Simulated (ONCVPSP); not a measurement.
# Pt: generating and testing an ONCV potential

Task: generate the file, and judge it by its errors in other configurations, its logarithmic derivatives, its ghosts and its cutoff.

The numbers are computed with ONCVPSP 4.0.1 (PBE, scalar-relativistic, spin-unpolarised reference atom).

## (1) Settings

The settings as typed:

* element: platinum (Pt, Z = 78)
* type: optimised norm-conserving Vanderbilt (ONCV)
* frozen core: [Kr] 4d10 4f14
* valence charge: 18
* reference configuration: 5s2 5p6 5d9 6s1
* partial waves: 5s+6s: rc 1.55 bohr, ncon 4, nbas 7, qcut 8.6 1/bohr, 2 projectors; 5p: rc 1.30 bohr, ncon 4, nbas 7, qcut 7.2 1/bohr, 2 projectors, debl 0.7 Ha; 5d: rc 1.45 bohr, ncon 3, nbas 6, qcut 5.6 1/bohr, 2 projectors, debl 0.5 Ha
* local potential: polynomial inside 0.95 bohr (lpopt 5, dvloc0 -1 Ha)
* core correction: not asked for

An earlier all-electron run gives the scale for the radii.

All-electron outer shells of the reference configuration (PBE, scalar-relativistic, ld1.x):

```
shell  level (eV)  outermost node (bohr)  outermost maximum (bohr)
   5s     -101.82                   0.49                      0.87
   4f      -70.08                      –                      0.38
   5p      -56.02                   0.53                      0.98
   5d       -6.14                   0.57                      1.26
   6s       -5.66                   1.14                      2.38
   6p       -0.84                   1.36                      3.69
```

## (2) Generation

The input, Pt.dat:

```
# ATOM AND REFERENCE CONFIGURATION
# atsym  z   nc   nv     iexc    psfile
  Pt 78.00   10    4        4      upf
#
#   n    l    f
    1    0    2.00
    2    0    2.00
    2    1    6.00
    3    0    2.00
    3    1    6.00
    3    2   10.00
    4    0    2.00
    4    1    6.00
    4    2   10.00
    4    3   14.00
    5    0    2.00
    5    1    6.00
    5    2    9.00
    6    0    1.00
#
# PSEUDOPOTENTIAL AND OPTIMIZATION
# lmax
    2
#
#   l,   rc,      ep,       ncon, nbas, qcut
    0    1.55    0.00    4    7    8.60
    1    1.30    0.00    4    7    7.20
    2    1.45    0.00    3    6    5.60
#
# LOCAL POTENTIAL
# lloc, lpopt,  rc(5),   dvloc0
    4    5    0.95   -1.00
#
# VANDERBILT-KLEINMAN-BYLANDER PROJECTORs
# l, nproj, debl
    0    2    3.50
    1    2    0.70
    2    2    0.50
#
# MODEL CORE CHARGE
# icmod, fcfact, rcfact
    0    0.00    0.00
#
# LOG DERIVATIVE ANALYSIS
# epsh1, epsh2, depsh
   -5.00    5.00    0.04
#
# OUTPUT GRID
# rlmax, drl
    6.00    0.01
#
# TEST CONFIGURATIONS
# ncnf
    4
# nvcnf
#   n    l    f
    4
    5    0    2.00
    5    1    6.00
    5    2    9.00
    6    0    0.00
#
    4
    5    0    2.00
    5    1    6.00
    5    2    8.00
    6    0    0.00
#
    4
    5    0    2.00
    5    1    6.00
    5    2    7.00
    6    0    0.00
#
    4
    5    0    1.00
    5    1    6.00
    5    2    9.00
    6    0    1.00
#
```

On the command line:

```console
oncvpsp.x < Pt.dat > Pt.out
```

What the program wrote to Pt.out (without the consistency checks and plot data):

```text
ONCVPSP  (Optimized Norm-Conservinng Vanderbilt PSeudopotential)
scalar-relativistic version 4.0.1

#   n    l    f        energy (Ha)
    1    0    2.00    -2.8825898E+03
    2    0    2.00    -5.0638549E+02
    2    1    6.00    -4.3878888E+02
    3    0    2.00    -1.1894639E+02
    3    1    6.00    -9.9265241E+01
    3    2   10.00    -7.7944108E+01
    4    0    2.00    -2.5560096E+01
    4    1    6.00    -1.9107263E+01
    4    2   10.00    -1.1275922E+01
    4    3   14.00    -2.5752918E+00
    5    0    2.00    -3.7417935E+00
    5    1    6.00    -2.0586542E+00
    5    2    9.00    -2.2568882E-01
    6    0    1.00    -2.0797764E-01

Reference configufation results
  iterations    29
  all-electron total energy (Ha)   -1.84135155D+04

Begin loop to  construct optimized pseudo wave functions
and semi-local pseudopoentials for all angular momenta

Calculating optimized projector #   1

 for l=   0

    Fraction of norm inside rc  0.958510
    Optimizing pswf for qcut=   8.60 a_B^-1,  ecut=  37.02 Ha
    Residual kinetic energy error=  1.04D-06 Ha

    Energy error per electron        Cutoff
         Ha          eV             Ha
         0.01000     0.27211       20.38
         0.00100     0.02721       25.92
         0.00010     0.00272       30.15
         0.00001     0.00027       33.48

Calculating optimized projector #   2

 for l=   0

    Fraction of norm inside rc  0.062292
    Optimizing pswf for qcut=   8.60 a_B^-1,  ecut=  37.02 Ha
    Residual kinetic energy error=  1.66D-06 Ha

    Energy error per electron        Cutoff
         Ha          eV             Ha
         0.01000     0.27211       16.84
         0.00100     0.02721       24.39
         0.00010     0.00272       29.74
         0.00001     0.00027       33.83

WARNING wellstate: negative energy specified for n= 6 l=  1
WARNING scattering state with energy  0.25000000
WARNING will be used for the first projector

   Wellstate for l =  1  n =  6
     eigenvalue =   0.2500
     asymptotic potential =   0.7500
     half-point radius =  3.6853

Calculating optimized projector #   1

 for l=   1

    Fraction of norm inside rc  0.732321
    Optimizing pswf for qcut=   7.21 a_B^-1,  ecut=  25.97 Ha
    Residual kinetic energy error=  3.10D-03 Ha

    Energy error per electron        Cutoff
         Ha          eV             Ha
         0.01000     0.27211       20.72
         0.00100     0.02721       49.60
         0.00010     0.00272       86.51
         0.00001     0.00027      118.11

Calculating optimized projector #   2

 for l=   1

    Fraction of norm inside rc  0.057232
    Optimizing pswf for qcut=   7.21 a_B^-1,  ecut=  25.97 Ha
    Residual kinetic energy error=  8.41D-04 Ha

    Energy error per electron        Cutoff
         Ha          eV             Ha
         0.01000     0.27211        9.78
         0.00100     0.02721       25.20
         0.00010     0.00272       48.85
         0.00001     0.00027       85.94

   Wellstate for l =  2  n =  6
     eigenvalue =   0.2743
     asymptotic potential =   0.7743
     half-point radius =  7.6711

Calculating optimized projector #   1

 for l=   2

    Fraction of norm inside rc  0.447182
    Optimizing pswf for qcut=   5.60 a_B^-1,  ecut=  15.68 Ha
    Residual kinetic energy error=  4.17D-03 Ha

    Energy error per electron        Cutoff
         Ha          eV             Ha
         0.01000     0.27211       14.07
         0.00100     0.02721       24.82
         0.00010     0.00272       56.55
         0.00001     0.00027       87.22

Calculating optimized projector #   2

 for l=   2

    Fraction of norm inside rc  0.051097
    Optimizing pswf for qcut=   5.60 a_B^-1,  ecut=  15.68 Ha
    Residual kinetic energy error=  6.72D-04 Ha

    Energy error per electron        Cutoff
         Ha          eV             Ha
         0.01000     0.27211       10.44
         0.00100     0.02721       14.98
         0.00010     0.00272       24.52
         0.00001     0.00027       76.71

Construct Vanderbilt / Kleinmman-Bylander projectors

B matrix Hermiticity error, ll=   0
   1   2    5.7797E-04

  Orthonormal projector coefficients  2.0846E+01  2.7071E+00

B matrix Hermiticity error, ll=   1
   1   2    3.7430E-04

  Orthonormal projector coefficients  1.7640E+01  3.2216E+00

B matrix Hermiticity error, ll=   2
   1   2    3.6372E-05

  Orthonormal projector coefficients  1.4187E+01  5.8578E+00

Pseudoatom total energy -120.110236

Diagnostic tests using Vanderbilt-Kleinman-Bylander pseudopotentials
  1 or more projectors used as specified by nproj input data

   l    rcore       rmatch      e in        delta e   norm test  slope test

   0   1.5577201   1.6050159  -3.7417935  -0.0000004   1.0002476   1.0002302
   0   1.5577201   1.6050159  -0.2079776  -0.0000625   1.0015016   1.0019244

   1   1.3018172   1.3413432  -2.0586542  -0.0000235   1.0002055   1.0002340
   1   1.3018172   1.3413432   0.2500000   0.0000052   1.0005299   1.0005299

   2   1.4585175   1.5028013  -0.2256888  -0.0000303   1.0000977   0.9999595
   2   1.4585175   1.5028013   0.2743112  -0.0000782   1.0002631   1.0002631

 Testing for bound ghosts
   n   l    E NL Schr. Eq   E Basis Diag.   E Cutoff

   1   0       -3.741794       -3.741790     78.63
   2   0       -0.208040       -0.182790     78.63

   2   1       -2.058678       -2.058550    131.41

   3   2       -0.225719       -0.215222     86.22

 Testing for highly-localized positive-energy ghosts
       l    <radius>/rc     E Basis Diag.   E Cutoff

       1        0.777018       11.113325    131.41  WARNING - GHOST(+)

Test configuration 0

   n   l     f        eae           eps        diff
   1   0  2.0000-2882.58977367
   2   0  2.0000 -506.38549181
   2   1  6.0000 -438.78887724
   3   0  2.0000 -118.94638657
   3   1  6.0000  -99.26524108
   3   2 10.0000  -77.94410828
   4   0  2.0000  -25.56009571
   4   1  6.0000  -19.10726267
   4   2 10.0000  -11.27592159
   4   3 14.0000   -2.57529182
   5   0  2.0000   -3.74179352   -3.74179387   -3.55D-07
   5   1  6.0000   -2.05865417   -2.05867762   -2.35D-05
   5   2  9.0000   -0.22568882   -0.22571907   -3.03D-05
   6   0  1.0000   -0.20797764   -0.20804015   -6.25D-05

    Total energies and differences
      AE_ref= -1.84135155D+04  AE_tst= -1.84135155D+04  dif=  0.00D+00
      PS_ref= -1.20110236D+02  PS_tst= -1.20110236D+02  dif= -7.47D-11
      PSP excitation error=  7.47D-11

Test configuration 1

   n   l     f        eae           eps        diff
   1   0  2.0000-2882.89240984
   2   0  2.0000 -506.68531004
   2   1  6.0000 -439.08875233
   3   0  2.0000 -119.24688898
   3   1  6.0000  -99.56574982
   3   2 10.0000  -78.24436605
   4   0  2.0000  -25.86106209
   4   1  6.0000  -19.40820667
   4   2 10.0000  -11.57675623
   4   3 14.0000   -2.87621042
   5   0  2.0000   -4.04436786   -4.04612620   -1.76D-03
   5   1  6.0000   -2.36315234   -2.36460304   -1.45D-03
   5   2  9.0000   -0.52566799   -0.52609864   -4.31D-04

    Total energies and differences
      AE_ref= -1.84135155D+04  AE_tst= -1.84131776D+04  dif=  3.38D-01
      PS_ref= -1.20110236D+02  PS_tst= -1.19772241D+02  dif=  3.38D-01
      PSP excitation error= -1.11D-04

Test configuration 2

psatom: WARNING lschvkbb convergence error n,l,iter=   2   0   5
ea(ii),et,emin,emax -2.231128E-01 -2.454240E-01 -2.454240E-01 -2.454240E-01
run_config: WARNING for fully non-local PS atom, stg. 1
 WARNING no output for configuration 3

Test configuration 3

psatom: WARNING lschvkbb convergence error n,l,iter=   2   0   4
ea(ii),et,emin,emax -2.182139E-01 -2.400353E-01 -2.400353E-01 -2.400353E-01
run_config: WARNING for fully non-local PS atom, stg. 1
 WARNING no output for configuration 4

Test configuration 4

psatom: WARNING lschvkbb convergence error n,l,iter=   2   1   5
ea(ii),et,emin,emax -2.073408E+00 -1.866068E+00 -1.866068E+00 -1.866068E+00
run_config: WARNING for fully non-local PS atom, stg. 1
 WARNING no output for configuration 5
```

Wall time 4.5 s (1 thread of Intel Xeon Platinum 8259CL at 2.50GHz, shared host).

The projector energies used in the p channel were -2.059, 0.250 Ha; the program set a typed value aside.

All-electron and pseudo partial waves u(r) = r·R(r), from the program's wave files:

| r (bohr) | 5d AE | 5d PS |
| --- | --- | --- |
| 0.078 | 0.2253 | 0.0011 |
| 0.155 | 0.1674 | 0.0081 |
| 0.232 | -0.1486 | 0.0260 |
| 0.310 | -0.3609 | 0.0585 |
| 0.388 | -0.3799 | 0.1070 |
| 0.465 | -0.2628 | 0.1703 |
| 0.542 | -0.0806 | 0.2473 |
| 0.620 | 0.1196 | 0.3360 |
| 0.698 | 0.3061 | 0.4316 |
| 0.775 | 0.4635 | 0.5271 |
| 0.852 | 0.5901 | 0.6180 |
| 0.930 | 0.6872 | 0.6989 |
| 1.008 | 0.7562 | 0.7633 |
| 1.085 | 0.8008 | 0.8075 |
| 1.162 | 0.8261 | 0.8324 |
| 1.240 | 0.8361 | 0.8404 |
| 1.318 | 0.8339 | 0.8356 |
| 1.395 | 0.8227 | 0.8228 |
| 1.472 | 0.8048 | 0.8047 |
| 1.550 | 0.7818 | 0.7817 |
| 1.628 | 0.7554 | 0.7553 |
| 1.705 | 0.7273 | 0.7272 |
| 1.782 | 0.6979 | 0.6978 |
| 1.860 | 0.6675 | 0.6674 |
| 1.938 | 0.6371 | 0.6370 |
| 2.015 | 0.6073 | 0.6072 |

## (3) The configuration tests of the same run

3 tests gave no usable energy difference (5s2 5p6 5d8 6s0; 5s2 5p6 5d7 6s0; 5s1 5p6 5d9 6s1).

Excitation and ionisation energies from 5s2 5p6 5d9 6s1, with the error of the potential.

```csv
valence configuration,charge,ΔE all-electron (eV),error AE − PS (meV)
5s2 5p6 5d9 6s0,+1,9.194,-3.0
```

## (4) Logarithmic derivatives

Taken from the files of the generation run. The phase is arctan(r·R′/R) of the radial function R, unwrapped, with energies in Ha. A pole is an energy at which the radial function vanishes at the test radius. The pseudo phase is shifted by a multiple of π to meet the all-electron one at the reference energy. Levels narrower than the energy grid can be missing from the poles. The last column is the largest difference on the grid between −0.5 and +0.5 Ha.

| channel | radius (bohr) | reference (Ha) | poles AE | poles PS | window around the reference with phases within 0.05 rad (Ha) | largest difference near zero (rad) |
| --- | --- | --- | --- | --- | --- | --- |
| s | 1.58 | -0.21 | -3.29 | -3.29, -0.17 | below -0.2 | 3.141 |
| p | 1.32 | -2.06 | 0.36 | 0.36 | the whole range | 0.000 |
| d | 1.48 | -0.23 | 2.34 | 2.33 | the whole range | 0.000 |

Phases (rad) along the scan:

| E (Ha) | s AE | s PS | p AE | p PS |
| --- | --- | --- | --- | --- |
| -4.96 | 1.001 | 1.001 | 0.912 | 0.911 |
| -4.48 | 0.474 | 0.474 | 0.733 | 0.733 |
| -4.00 | -1.024 | -1.024 | 0.427 | 0.426 |
| -3.52 | -1.486 | -1.486 | -0.067 | -0.067 |
| -3.04 | -1.634 | -1.634 | -0.608 | -0.608 |
| -2.56 | -1.716 | -1.716 | -0.977 | -0.977 |
| -2.08 | -1.780 | -1.780 | -1.192 | -1.192 |
| -1.60 | -1.841 | -1.841 | -1.325 | -1.325 |
| -1.12 | -1.909 | -1.909 | -1.413 | -1.413 |
| -0.64 | -1.997 | -1.997 | -1.477 | -1.477 |
| -0.16 | -2.124 | -5.265 | -1.526 | -1.526 |
| 0.32 | -2.330 | -5.471 | -1.567 | -1.567 |
| 0.80 | -2.689 | -5.829 | -1.603 | -1.603 |
| 1.28 | -3.247 | -6.385 | -1.635 | -1.635 |
| 1.76 | -3.779 | -6.917 | -1.666 | -1.666 |
| 2.24 | -4.103 | -7.243 | -1.697 | -1.697 |
| 2.72 | -4.288 | -7.428 | -1.730 | -1.730 |
| 3.20 | -4.401 | -7.541 | -1.766 | -1.766 |
| 3.68 | -4.476 | -7.617 | -1.807 | -1.808 |
| 4.16 | -4.531 | -7.672 | -1.856 | -1.859 |
| 4.64 | -4.572 | -7.713 | -1.919 | -1.925 |

## (5) Plane-wave cutoff and ghosts

From the same output: the cutoffs (Ha) at which the residual kinetic energy of the hardest occupied pseudo-wave falls to 1 and 0.1 mHa per electron are 50 Ha and 87 Ha.

The program's own ghost test: no bound ghost flagged; GHOST(+) flagged for p at 302.4 eV.

Cutoff (Ha) at which the first wave of each channel reaches a given error (Ha per electron):

| error | s | p | d |
| --- | --- | --- | --- |
| 1.0e-02 | 20.4 | 20.7 | 14.1 |
| 3.2e-03 | 23.3 | 26.0 | 16.3 |
| 1.0e-03 | 25.9 | 49.6 | 24.8 |
| 3.2e-04 | 28.3 | 78.4 | 45.8 |
| 1.0e-04 | 30.1 | 86.5 | 56.6 |
| 3.2e-05 | 32.0 | 93.6 | 64.0 |
| 1.0e-05 | 33.5 | 118.1 | 87.2 |

## (6) Results

| quantity | value |
| --- | --- |
| cutoffs for 1 and 0.1 mHa per electron, occupied waves | 50 Ha and 87 Ha |
| bound ghosts | none below the valence levels; a pole at negative energy in s is suspect |
| GHOST(+) flags | p at 302 eV |
| largest test error (AE − PS) | -3.0 meV, for 5s2 5p6 5d9 6s0 (3 tests unsolved) |
| largest phase difference near zero energy, channels read | 3.141 rad |
| projector energies reset by the program | p: -2.059, 0.250 Ha |

By total energies transferability is very good where solved: the largest error is 3.0 meV on 9.2 eV, for 5s2 5p6 5d9 6s0. Of the tests 3 gave no usable energy difference, which is a warning in itself. By its cutoff, 50 Ha for the looser tolerance, it is hard. At the looser tolerance the 5p wave is the slowest; 5s needs 26 Ha. The ghost test, which looks below the valence levels, finds nothing, but the pseudo curve has an extra pole at negative energy (s at -0.17 Ha): a spurious bound state among the atom's levels is likely, and the file can't be cleared. Of the channels read, s scatters worst near zero energy, by up to 3.14 rad. A step near π is an extra or missing state, not a misfit of shape. The pseudo curves have a pole with no partner nearby in the atom's: s at -0.17 Ha. The program also flags highly localised states, GHOST(+) (p). 
